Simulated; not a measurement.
# CoSi3: magnetic states

This session on CoSi3 sets out to relax the cell, then find which magnetic order is lowest.

Computed with an electronic-structure code (DFT PBEsol, scalar-relativistic, plane waves, PAW for the base; runs at other levels say so in their headings and inputs, unless a step's input says otherwise).

## Step 1: The starting structure

Symmetry: Pm-3m, No. 221, cubic system. Conventional cell: a = 3.686 Å, b = 3.686 Å, c = 3.686 Å, α = 90.00°, β = 90.00°, γ = 90.00°. Around Si (site symmetry 4/mmm) lie 8 Si at 2.61 Å and 4 Co at 2.61 Å. Around Co (site symmetry m-3m) lie 12 Si at 2.61 Å.

As a file:

```cif
data_structure
_symmetry_space_group_name_H-M 'Pm-3m'
_symmetry_Int_Tables_number 221
_cell_length_a 3.6859
_cell_length_b 3.6859
_cell_length_c 3.6859
_cell_angle_alpha 90.000
_cell_angle_beta 90.000
_cell_angle_gamma 90.000
_cell_volume 50.08
loop_
_atom_site_label
_atom_site_type_symbol
_atom_site_symmetry_multiplicity
_atom_site_Wyckoff_symbol
_atom_site_fract_x
_atom_site_fract_y
_atom_site_fract_z
_atom_site_occupancy
Si1 Si 3 c 0.00000 0.50000 0.50000 1
Co1 Co 1 a 0.00000 0.00000 0.00000 1
```

The structure is invented: a known structure type filled with these elements, not a reported compound.

## Step 2: Probe: one point at the start

input.yaml reads:

```yaml
crystal:
  lattice:
    - [3.6858922668, 0.0, 0.0]
    - [0.0, 3.6858922668, 0.0]
    - [0.0, 0.0, 3.6858922668]
  atoms:
    - { symbol: Si, position: [0.0, 0.5, 0.5] }
    - { symbol: Si, position: [0.5, 0.0, 0.5] }
    - { symbol: Si, position: [0.5, 0.5, 0.0] }
    - { symbol: Co, position: [0.0, 0.0, 0.0], spin: 2.0 }
basis:
  ecutwfc: 420
kpoints:
  mp_grid: { grid: [6, 6, 6] }
hamiltonian:
  xc: pbesol
scf:
  occupations: { method: gaussian, width: 0.1 }
  lower_state_search: "off"
output:
  forces: true
  stress: true
  eigenvalues: true
  populations: true
magnetization:
  spin_polarized: true
```

Started as:

```
$ dft run input.yaml --threads 1 --pin off --max-ram 2560MiB --backend cpu --events-out ev --progress --plain --runs-dir out
```

What it wrote (excerpt; [...] marks lines left out):

```text
[...]
SCF converged after 18 iterations
Magnetization: 0.3847 μB (14.6924 up, 14.3076 down)
Absolute magnetization: 0.3999 μB (∫|ρ↑−ρ↓|, with the PAW one-centre terms)
Spin contamination: 0.0075 ħ² per cell (⟨S²⟩ above its minimum at these occupations)
Per-site moments (μB) at R_I (Å): [(0.010079994548122886, 1.075106759338151), (0.01007999454812327, 1.075106759338151), (0.010079994548122811, 1.075106759338151), (0.345609554580537, 1.075106759338151)]
Free energy (F): -6956.779202 eV
[...]
E sigma→0 (E₀):  -6956.770169 eV
Entropy (-TS):   -0.018066 eV (-4.516 meV/atom)
Fermi energy:    13.499657 eV
[...]
--- Forces (eV/Å), atoms counted from 1 ---
  atom   1  Si     0.00000000     0.00000000    -0.00000000
  atom   2  Si    -0.00000000    -0.00000000     0.00000000
  atom   3  Si     0.00000000     0.00000000    -0.00000000
  atom   4  Co    -0.00000000     0.00000000     0.00000000
[...]
--- Stress (GPa, compression-positive) ---
       -5.026615       0.000000       0.000000
        0.000000      -5.026615       0.000000
        0.000000       0.000000      -5.026615
  P = ⅓ Tr σ = -5.0266 GPa (-50.266 kbar)
--- Band table (eV; the first three rows and the last of 40) ---
  k-point 0 ↑: bands = ["-81.0743", "-44.5296", "-44.5296", "-44.5296", "-1.0397", "8.4166", "8.4166", "8.8079", "8.8079", "8.8079", "11.5881", "11.5881", "11.5881", "12.5838", "13.9775", "13.9775", "17.6169", "17.6169", "17.6169", "20.2940"]
[...]
--- Löwdin populations: 4 sites ---
  site symbol       q [e]    m [muB]
     0     Si      3.9407     0.0159
     1     Si      3.9407     0.0159
     2     Si      3.9407     0.0159
     3     Co     16.6537     0.3322
  spilling = 0.018074 (of n_electrons = 29.000000)
```

It took 1.8 s on 1 thread of AMD EPYC 9R45 (Zen 5), shared host; peak memory 0.38 GiB.

By site:

| atom | moment in the atom's sphere (μB) | Löwdin electrons |
| --- | --- | --- |
| Si1 | 0.01 | 3.94 |
| Si2 | 0.01 | 3.94 |
| Si3 | 0.01 | 3.94 |
| Co4 | 0.35 | 16.65 |

The Löwdin counts miss 0.52 of the 29 electrons, which the atomic orbitals do not span, so they are no charges.

From the probe: pressure -5.0 GPa, largest force 0.00 eV/Å, gap on this mesh none (metal). By this gap the next run takes a mesh of 12×12×12.

## Step 3: Full relaxation

input.yaml reads:

```yaml
crystal:
  lattice:
    - [3.6858922668, 0.0, 0.0]
    - [0.0, 3.6858922668, 0.0]
    - [0.0, 0.0, 3.6858922668]
  atoms:
    - { symbol: Si, position: [0.0, 0.5, 0.5] }
    - { symbol: Si, position: [0.5, 0.0, 0.5] }
    - { symbol: Si, position: [0.5, 0.5, 0.0] }
    - { symbol: Co, position: [0.0, 0.0, 0.0], spin: 0.38 }
basis:
  ecutwfc: 420
kpoints:
  mp_grid: { grid: [12, 12, 12] }
hamiltonian:
  xc: pbesol
scf:
  occupations: { method: gaussian, width: 0.1 }
output:
  forces: true
  stress: true
  eigenvalues: true
  populations: true
  write_density: true
  write_potential: true
  elf: true
  volumetric_format: npy
magnetization:
  spin_polarized: true
relax:
  adjacent_minimum: "off"
  f_tol: 0.01
  max_steps: 80
  cell: { stress_tol: 0.05 }
```

Started as:

```
$ dft run input.yaml --threads 1 --pin off --max-ram 2560MiB --backend cpu --events-out ev --progress --plain --runs-dir out
```

What it wrote:

```text
Warning: RAYON_NUM_THREADS=1 ignored (pool sized by the plan → 1); use --threads N
Engine: dft, x86_64-unknown-linux-gnu
Pseudopotentials: kind: paw
Pseudopotential: Si, paw, valence charge 4, recommended cutoff 420 eV (normal), Si.paw
Pseudopotential: Co, paw, valence charge 17, recommended cutoff 420 eV (normal), Co.paw
Functional definition: PBEsol
  exchange = pbesol_x
  correlation = pbesol_c
Crystal: 4 atoms, lattice volume = 50.076 Å³
Basis set: ecut = 420 eV, 949 PW (Γ), exchange–correlation on 50×50×50 points (8 copies of the dense FFT grid, shifted against one another)
Bands: 19, of which v1, the nominal top of the filled ones, is band 15 counted from 1 (14 counted from 0)
Symmetry: 48 space group operations
Space group: Pm-3m (ITA 221), of the structure as read, at distance tolerance 3.7e-5 Å
Magnetic group: BNS 221.92 (UNI 1594), of the structure as read, at distance tolerance 3.7e-5 Å
k-points: 84 of 1728
Non-local potential: Si, projectors of the file, l = 0: 2, l = 1: 2, l = 2: 2
Non-local potential: Co, projectors of the file, l = 0: 3, l = 1: 2, l = 2: 3, l = 3: 1
PAW form: soft (Blöchl's): semilocal exchange-correlation on the pseudo side does not see the compensation charge
PAW frozen core: Si, regenerated for the run's functional, and the local potential with it (the file was generated under x = pbe(κ = 0.804, μ = 0.2195149727645171), c = pbe(β = 0.06672455060314922))
PAW frozen core: Co, regenerated for the run's functional, and the local potential with it (the file was generated under x = pbe(κ = 0.804, μ = 0.2195149727645171), c = pbe(β = 0.06672455060314922))
PAW one-centre angular grid: Si, 110 points (default); XC on 64 Gauss nodes
PAW one-centre angular grid: Co, 590 points (default); XC on 64 Gauss nodes
Initial density: superposition of atomic densities (chi_scale 0.1, normalization cell)
Starting moments: Σ|m| = 0.38 μB on 1 of 4 sites
Initial wavefunctions: pseudopotential atomic-orbital guess
Functional: x = pbesol(κ = 0.804, μ = 0.12345679012345678), c = pbesol(β = 0.046)
iter 1 solved again at ethr=2.02e-3 eV; its pass at ethr=3.10e-3 eV (dr2=5.87e-1 eV) is discarded
SCF iter   1: F=—  HF=-6955.431684 eV  |F-HF|=—  |Δ(HF+E_count)|=         —  Δρ=2.57e-2 (↑1.84e-2 ↓2.57e-2)  dr2=5.91e-1  dr2_m=1.02e-2  M=0.388 μB ∫|m|=0.427 μB  β_m=0.30  ethr=2.02e-3  ⟨swp⟩=1.0  Hψ=20145  notcnv=0
Mixer restart at iter 1: flushing history
preconditioner: auto → Kerker (q_TF=auto, 2.491 Å⁻¹)  [metal: Δε(μ)=0.004 eV  Ē_g=6.964 eV  σ=0.100 eV  W_gap=0.02  n_scr=18 (ndim 8)  ℏωp=24.0 eV  f_vac=0.000  D(μ)=3.04/eV (n_scr^D=26)]
spin=Collinear: Kerker preconditioning applied to the charge; magnetization (m = ρ↑ − ρ↓) channel mixes plain (no charge-response kernel on spin).
SCF iter   2: F=—  HF=-6955.376845 eV  |F-HF|=—  |Δ(HF+E_count)|=   5.48e-2  Δρ=1.57e-2 (↑1.57e-2 ↓1.39e-2)  dr2=5.72e-1  dr2_m=3.79e-3  M=0.385 μB ∫|m|=0.417 μB  β_m=0.32  ethr=2.02e-3  ⟨swp⟩=2.4  Hψ=4625  notcnv=0  defer=1
SCF iter   3: F=—  HF=-6955.925624 eV  |F-HF|=—  |Δ(HF+E_count)|=   5.49e-1  Δρ=1.28e-2 (↑1.28e-2 ↓1.25e-2)  dr2=5.02e-1  dr2_m=8.74e-4  M=0.373 μB ∫|m|=0.406 μB  β_m=0.18  ethr=1.97e-3  ⟨swp⟩=1.9  Hψ=4957  notcnv=0  defer=24
SCF iter   4: F=—  HF=-6956.254486 eV  |F-HF|=—  |Δ(HF+E_count)|=   3.29e-1  Δρ=9.40e-3 (↑8.73e-3 ↓9.40e-3)  dr2=2.77e-1  dr2_m=4.13e-4  M=0.356 μB ∫|m|=0.390 μB  β_m=0.21  ethr=1.73e-3  ⟨swp⟩=1.9  Hψ=4014  notcnv=0  defer=27
SCF iter   5: F=—  HF=-6956.649355 eV  |F-HF|=—  |Δ(HF+E_count)|=         —  Δρ=1.45e-2 (↑1.45e-2 ↓7.66e-3)  dr2=8.79e-2  dr2_m=3.58e-2  M=0.201 μB ∫|m|=0.232 μB  β_m=0.54  ethr=9.54e-4  ⟨swp⟩=2.2  Hψ=5780  notcnv=0  defer=31
Mixer restart at iter 5: flushing history
SCF iter   6: F=—  HF=-6956.695204 eV  |F-HF|=—  |Δ(HF+E_count)|=   4.58e-2  Δρ=1.68e-2 (↑4.21e-3 ↓1.68e-2)  dr2=1.75e-1  dr2_m=3.89e-2  M=0.129 μB ∫|m|=0.156 μB  β_m=0.77  ethr=3.03e-4  ⟨swp⟩=2.6  Hψ=4935  notcnv=0  defer=30
SCF iter   7: F=—  HF=-6956.823975 eV  |F-HF|=—  |Δ(HF+E_count)|=   1.29e-1  Δρ=1.42e-2 (↑1.42e-2 ↓4.04e-3)  dr2=5.47e-2  dr2_m=1.93e-2  M=0.077 μB ∫|m|=0.100 μB  β_m=0.42  ethr=3.03e-4  ⟨swp⟩=2.1  Hψ=6365  notcnv=0  defer=31
SCF iter   8: F=—  HF=-6956.783546 eV  |F-HF|=—  |Δ(HF+E_count)|=   4.04e-2  Δρ=3.43e-3 (↑3.43e-3 ↓9.96e-4)  dr2=2.54e-3  dr2_m=1.38e-3  M=0.021 μB ∫|m|=0.033 μB  β_m=0.65  ethr=1.89e-4  ⟨swp⟩=2.7  Hψ=7268  notcnv=0  defer=33
SCF iter   9: F=—  HF=-6956.782105 eV  |F-HF|=—  |Δ(HF+E_count)|=   1.44e-3  Δρ=3.85e-3 (↑3.85e-3 ↓3.36e-3)  dr2=1.98e-2  dr2_m=3.22e-5  M=0.003 μB ∫|m|=0.007 μB  β_m=0.65  ethr=8.75e-6  ⟨swp⟩=2.0  Hψ=5166  notcnv=0  defer=33
SCF iter  10: F=—  HF=-6956.787819 eV  |F-HF|=—  |Δ(HF+E_count)|=   5.71e-3  Δρ=2.50e-3 (↑2.34e-3 ↓2.50e-3)  dr2=1.11e-2  dr2_m=6.09e-6  M=-0.003 μB ∫|m|=0.003 μB  β_m=0.83  ethr=8.75e-6  ⟨swp⟩=2.1  Hψ=4207  notcnv=0  defer=33
SCF iter  11: F=—  HF=-6956.792359 eV  |F-HF|=—  |Δ(HF+E_count)|=   4.54e-3  Δρ=5.52e-4 (↑5.52e-4 ↓3.25e-4)  dr2=2.65e-5  dr2_m=8.79e-5  M=0.005 μB ∫|m|=0.007 μB  β_m=0.91  ethr=8.75e-6  ⟨swp⟩=2.1  Hψ=5212  notcnv=0  defer=32
SCF iter  12: F=—  HF=-6956.792373 eV  |F-HF|=—  |Δ(HF+E_count)|=   1.42e-5  Δρ=1.87e-4 (↑1.87e-4 ↓1.58e-4)  dr2=2.65e-7  dr2_m=1.36e-5  M=0.002 μB ∫|m|=0.002 μB  β_m=0.96  ethr=9.13e-8  ⟨swp⟩=2.1  Hψ=6002  notcnv=0  defer=31
SCF iter  13: F=—  HF=-6956.792371 eV  |F-HF|=—  |Δ(HF+E_count)|=   1.66e-6  Δρ=6.47e-5 (↑6.47e-5 ↓4.49e-5)  dr2=6.30e-6  dr2_m=5.12e-8  M=-0.000 μB ∫|m|=0.000 μB  β_m=0.98  ethr=9.14e-10  ⟨swp⟩=2.6  Hψ=6244  notcnv=0  defer=31
SCF iter  14: F=—  HF=-6956.792373 eV  |F-HF|=—  |Δ(HF+E_count)|=   1.68e-6  Δρ=2.04e-5 (↑2.04e-5 ↓1.98e-5)  dr2=6.32e-7  dr2_m=6.80e-11  M=-0.000 μB ∫|m|=0.000 μB  β_m=0.99  ethr=9.14e-10  ⟨swp⟩=2.6  Hψ=6305  notcnv=0  defer=31
SCF iter  15: F=—  HF=-6956.792373 eV  |F-HF|=—  |Δ(HF+E_count)|=   1.62e-8  Δρ=4.99e-7 (↑4.41e-7 ↓4.99e-7)  dr2=5.09e-10  dr2_m=4.07e-12  M=0.000 μB ∫|m|=0.000 μB  β_m=0.98  ethr=9.14e-10  ⟨swp⟩=2.1  Hψ=4301  notcnv=0  defer=31
SCF iter  16: F=-6956.792373 eV  HF=-6956.792373 eV  |F-HF|=3.35e-9  |Δ(HF+E_count)|=  4.77e-10  Δρ=1.54e-6 (↑1.54e-6 ↓1.45e-6)  dr2=3.68e-9  dr2_m=1.01e-12  M=0.000 μB ∫|m|=0.000 μB  ethr=1.75e-12  ⟨swp⟩=5.4  Hψ=16985  notcnv=0
WARN: the starting moments were not kept: the SCF closed with an absolute magnetisation of 2.8e-6 μB, where they sum to 0.38 μB in size (1 site). That is at most 0.1 of that sum. Measured as dr2_m measures the in/out step, that magnetisation stands 1.6e-11 eV from none, at or under the dr2_threshold of 1.0e-7 eV: it is no larger than a step whose dr2_m would equal this threshold. The system may hold no moment; this SCF shows only that its start led to no more than that. To try another start: raise the starting moments (crystal.atoms[].spin, magnetization.per_species, magnetization.initial_magnetization, or on a non-collinear deck that types none of these the spinor_matrix: blocks that start its atoms; where the total moment is fixed, keep their sum and leave initial_magnetization as it is; typed ones take the place of any that the run laid by itself, positive ones on a crystal's lanthanoids without a Hubbard term where scf.initial_density.shell_occupations: [] is typed) or, if the notice of its spin-set hold's release reads "site moments contracting" or "site moments show no strong build", lengthen the hold (scf.mixing.spin_hold: { on: { confirm: 4 } }). Each may lead to a state that holds a moment. A second SCF, from the converged charge density, with the starting moments and any scf.initial_density.shell_occupations laid on it anew, would have followed, and was not run: the deck does not ask for one (magnetization.retry_lost_moments is false, the default). To let it run, set magnetization.retry_lost_moments: true and run the deck again, where that key's refused combinations let it; where memory then withholds it, that run's warning says so.
SCF 1 converged in 16 iterations: F = -6956.792373 eV  dr2 = 3.68e-9
relax step   1: F+E_penalty+E_count = -6956.79237310 eV  Δ(F+E_penalty+E_count) = +0.000e0 eV  max|allowed force component| = 3.073e-30 eV/Å  Δτ_max = 0.0000 Å  P = -4.182 GPa  Ω = 50.076 Å³  (16 SCF iters, dr2 threshold 1.00e-7 eV, accepted)
[... 18 lines left out ...]
relax step   2: F+E_penalty+E_count = -6956.81041982 eV  Δ(F+E_penalty+E_count) = -1.805e-2 eV  max|allowed force component| = 1.791e-30 eV/Å  Δτ_max = 0.0000 Å  P = -1.772 GPa  Ω = 49.130 Å³  energy of the carried Pulay correction = +3.727e-4 eV  (9 SCF iters, dr2 threshold 4.00e-7 eV, accepted)
[... 14 lines left out ...]
relax step   3: F+E_penalty+E_count = -6956.81430356 eV  Δ(F+E_penalty+E_count) = -3.884e-3 eV  max|allowed force component| = 2.876e-31 eV/Å  Δτ_max = 0.0000 Å  P = +0.068 GPa  Ω = 48.457 Å³  energy of the carried Pulay correction = +6.422e-4 eV  (9 SCF iters, dr2 threshold 4.00e-7 eV, accepted)
[... 12 lines left out ...]
relax step   4: F+E_penalty+E_count = -6956.81429878 eV  Δ(F+E_penalty+E_count) = +4.775e-6 eV  max|allowed force component| = 2.071e-30 eV/Å  Δτ_max = 0.0000 Å  P = -0.002 GPa  Ω = 48.481 Å³  energy of the carried Pulay correction = +6.323e-4 eV  (7 SCF iters, dr2 threshold 1.16e-8 eV, accepted)
[... 13 lines left out ...]
relax step   5: F+E_penalty+E_count = -6956.81378450 eV  Δ(F+E_penalty+E_count) = +5.143e-4 eV  max|allowed force component| = 1.742e-30 eV/Å  Δτ_max = 0.0000 Å  P = -0.022 GPa  Ω = 48.481 Å³  stress off target by 2.18e-2 GPa  SCF on the basis re-selected at this cell (its energy is not comparable with the rows above)  (9 SCF iters)
basis re-selected at this cell: Δ(F+E_penalty+E_count) = +5.143e-4 eV, ΔP = -0.020 GPa vs the last step (what re-selecting the basis moved, of the pressure what is left beyond the Pulay correction that the steps carried, after the strain that the cell walked since its last selection, with what the two solves' SCF thresholds leave and, on support functions, any second-order correction that the steps lacked; it is no measure of the basis error at this ecutwfc). This SCF's stress stands 2.18e-2 GPa from its target on what of the cell is left free (relax.cell.stress_tol is 5.00e-2 GPa) and its largest allowed force component is 1.74e-30 eV/Å (relax.f_tol is 1.00e-2 eV/Å): within both
SCF converged after 9 iterations
Magnetization: -0.0000 μB (14.5000 up, 14.5000 down)
Absolute magnetization: 0.0000 μB (∫|ρ↑−ρ↓|, with the PAW one-centre terms)
Spin contamination: 0.0000 ħ² per cell (⟨S²⟩ above its minimum at these occupations)
Per-site moments (μB) at R_I (Å): [(-7.641531606279666e-11, 1.0635716582109338), (-7.641526196882708e-11, 1.0635716582109338), (-7.64153237716548e-11, 1.0635716582109338), (-4.239743048151259e-9, 1.0635716582109338)]
Free energy (F): -6956.813785 eV
Harris-Foulkes:  -6956.813785 eV  (|F-HF|=1.82e-12)
Internal energy: -6956.799777 eV  (E = F + TS)
E sigma→0 (E₀):  -6956.806781 eV
Entropy (-TS):   -0.014007 eV (-3.502 meV/atom)
Fermi energy:    14.156529 eV
--- Per-component energies (eV) ---
  E_band       = -223.670033
  E_kinetic    = 588.303645
  E_local      = -4113.036761  (includes V_loc(G=0)·N_el)
  E_nonlocal   = 535.913465
  E_hartree    = 1809.281174
  E_xc         = -327.740024
  E_vxc        = -352.779998  (∫ρ·V_xc dr)
  E_paw        = -2982.114204  (= ΣΔE_a)
  E_vpaw       = -500.632830  (= ΣTr[D̂ρ^β])
  E_aug_tail   = 0.000157  (compensation charges beyond the density's cutoff)
  E_ewald      = -2467.690331
  E_core_change = 0.283101  (= ΣΔE_core)
  E_smearing   = -0.014007  (= −TS)
  E_closure    = -0.000000  (closes the sum)
  Σ components = -6956.813785   (vs F -6956.813785, Δ=0.00e0)
--- Forces (eV/Å), atoms counted from 1 ---
  atom   1  Si    -0.00000000    -0.00000000     0.00000000
  atom   2  Si    -0.00000000     0.00000000    -0.00000000
  atom   3  Si    -0.00000000    -0.00000000    -0.00000000
  atom   4  Co    -0.00000000     0.00000000     0.00000000
  max |Σ_I F_I| component: 3.81e-30 eV/Å
--- Stress (GPa, compression-positive) ---
       -0.021835       0.000000       0.000000
       -0.000000      -0.021835      -0.000000
        0.000000      -0.000000      -0.021835
  P = ⅓ Tr σ = -0.0218 GPa (-0.218 kbar)
--- Band table (eV; the first three rows and the last of 168) ---
  k-point 0 ↑: bands = ["-80.2997", "-43.7646", "-43.7646", "-43.7646", "-0.7905", "8.9047", "8.9047", "9.2253", "9.2253", "9.2253", "12.2523", "12.2523", "12.2523", "13.0407", "14.7956", "14.7956", "18.2872", "18.2872", "18.2872"]
  k-point 1 ↑: bands = ["-80.2997", "-43.7647", "-43.7646", "-43.7646", "-0.7158", "7.8435", "8.9651", "9.2567", "9.2567", "10.0221", "12.2550", "12.2550", "12.2623", "13.3569", "14.6945", "14.9451", "18.0325", "18.0325", "18.0946"]
  k-point 2 ↑: bands = ["-80.2997", "-43.7651", "-43.7646", "-43.7646", "-0.4929", "6.5525", "9.1430", "9.3445", "9.3445", "10.6780", "12.2727", "12.2727", "12.2897", "13.8627", "14.3844", "15.6671", "17.2424", "17.2424", "17.6916"]
  k-point 83 ↓: bands = ["-80.2996", "-43.7663", "-43.7663", "-43.7663", "5.9338", "5.9338", "5.9338", "6.0192", "7.8944", "7.8944", "7.8944", "12.1459", "12.9105", "12.9105", "13.8752", "13.8752", "13.8752", "24.4753", "24.4753"]
--- Relaxed structure (4 steps of the walk, 4 accepted, 1 SCFs on fresh bases) ---
  F+E_penalty+E_count = -6956.81378450 eV   max|allowed force component| = 1.742e-30 eV/Å   (the final SCF, on the basis selected at the relaxed cell)
  cell:  # Å, volume = 48.4812 Å³
    - [3.6463453662970786, 1.023150282955719e-34, 2.0864241064195054e-34]
    - [1.023150282955719e-34, 3.6463453662970786, 0.0]
    - [3.0493890786131233e-34, 0.0, 3.6463453662970786]
  atoms:
    - { symbol: Si, position: [1.3607132820156835e-37, 0.5000000000000001, 0.5000000000000001] }
    - { symbol: Si, position: [0.5000000000000001, 3.5718723652720523e-37, 0.5000000000000001] }
    - { symbol: Si, position: [0.5000000000000001, 0.5000000000000001, 6.803566410076012e-38] }
    - { symbol: Co, position: [4.08213984606047e-37, -3.231694044786162e-37, -2.041069923022481e-37] }
--- Löwdin populations: 4 sites ---
  site symbol       q [e]    m [muB]
     0     Si      3.9289    -0.0000
     1     Si      3.9289    -0.0000
     2     Si      3.9289    -0.0000
     3     Co     16.6805    -0.0000
  spilling = 0.018373 (of n_electrons = 29.000000)
```

Wall time 22 s (1 thread of AMD EPYC 9R45 (Zen 5), shared host); peak memory 0.51 GiB.

Step by step:

```csv
step,energy from step 1 (eV/cell),largest force component (eV/Å),pressure (GPa),volume (Å³)
1,0.0000,0.0000,-4.18,50.08
2,-0.0180,0.0000,-1.77,49.13
3,-0.0219,0.0000,0.07,48.46
4,-0.0219,0.0000,0.00,48.48
5,-0.0214,0.0000,-0.02,48.48
```

Step 1 is the start. Step 5 repeats the geometry before it on a plane-wave basis chosen anew for that cell, so its energy need not be comparable with the rows above.

|  | before | after | change |
| --- | --- | --- | --- |
| a (Å) | 3.686 | 3.646 | -1.1 % |
| b (Å) | 3.686 | 3.646 | -1.1 % |
| c (Å) | 3.686 | 3.646 | -1.1 % |
| volume (Å³/atom) | 12.52 | 12.12 | -3.2 % |
| shortest distance (Å) | 2.606 | 2.578 | -1.1 % |
| space group (0.01 Å) | Pm-3m | Pm-3m | same |

The run keeps the 48 symmetry operations of the start, so it could not have lowered the symmetry.

Site by site:

| atom | Löwdin electrons |
| --- | --- |
| Si1 | 3.93 |
| Si2 | 3.93 |
| Si3 | 3.93 |
| Co4 | 16.68 |

The Löwdin counts miss 0.53 of the 29 electrons, which the atomic orbitals do not span, so they are no charges.

Density in a lattice plane of the grid's cell (edges 3.65 and 3.65 Å, at 0.000 of the third edge), which holds Si and Co.

Ten even steps from '0' (0.06 e/Å³) to '9' (57.03 e/Å³):
```
753100000000000000000135
321000000000000000000012
100000000000000000000000
000000000000000000000000
000000000000000000000000
000000000000000000000000
000000000000000000000000
000000000000000000000000
000000000000000000000000
000000000000000000000000
000000000000000000000000
000000000000000000000000
000000000000000000000000
000000000000000000000000
000000000000000000000000
000000000000000000000000
100000000000000000000000
321000000000000000000012
753100000000000000000135
974100000000000000000147
```
Columns run along the first of these edges and rows up along the second, over one cell in 24 and 20 even steps from the bottom left corner. Atoms in the plane (fractional): Si at (0.50, 0.50), Co at (0.00, 1.00).

ELF in the same plane.

Ten even steps from ' ' (0.15) to '@' (0.98):
```
@@@@%%++::                              ::++%%@@
%%##++--..      ..................      ..--++##
==--::..      ..::::::::::::::::::..      ..::--
....        ..::--======--======--::..        ..
          ..--==++++++++==++++++++==--..        
      ..::--==++++++++======++++++++==--::..    
    ....::==++++++++--::::::--++++++++==::....  
    ....::==++++==--::......::--==++++==::....  
      ..::==++==--::..::--::..::--==++==::..    
      ..::======--....--==--....--======::..    
      ..::==++==--::..::--::..::--==++==::..    
    ....::==++++==--::......::--==++++==::....  
    ....::==++++++++--::::::--++++++++==::....  
      ..::--==++++++++======++++++++==--::..    
          ..--==++++++++==++++++++==--..        
....        ..::--======--======--::..        ..
==--::..      ..::::::::::::::::::..      ..::--
%%##++--..      ..................      ..--++##
@@@@%%++::                              ::++%%@@
@@@@%%**--..                          ..--**%%@@
```
Columns run along the first of these edges and rows up along the second, over one cell in 24 and 20 even steps from the bottom left corner. Atoms in the plane (fractional): Si at (0.50, 0.50), Co at (0.00, 1.00).

Both are smooth fields of the valence electrons: close to the nuclei they are not physical.

The highest ELF values outside the cores: 0.67 on the Si–Co line, 0.9 Å from Si.

(Continued in part 2 of 2.)
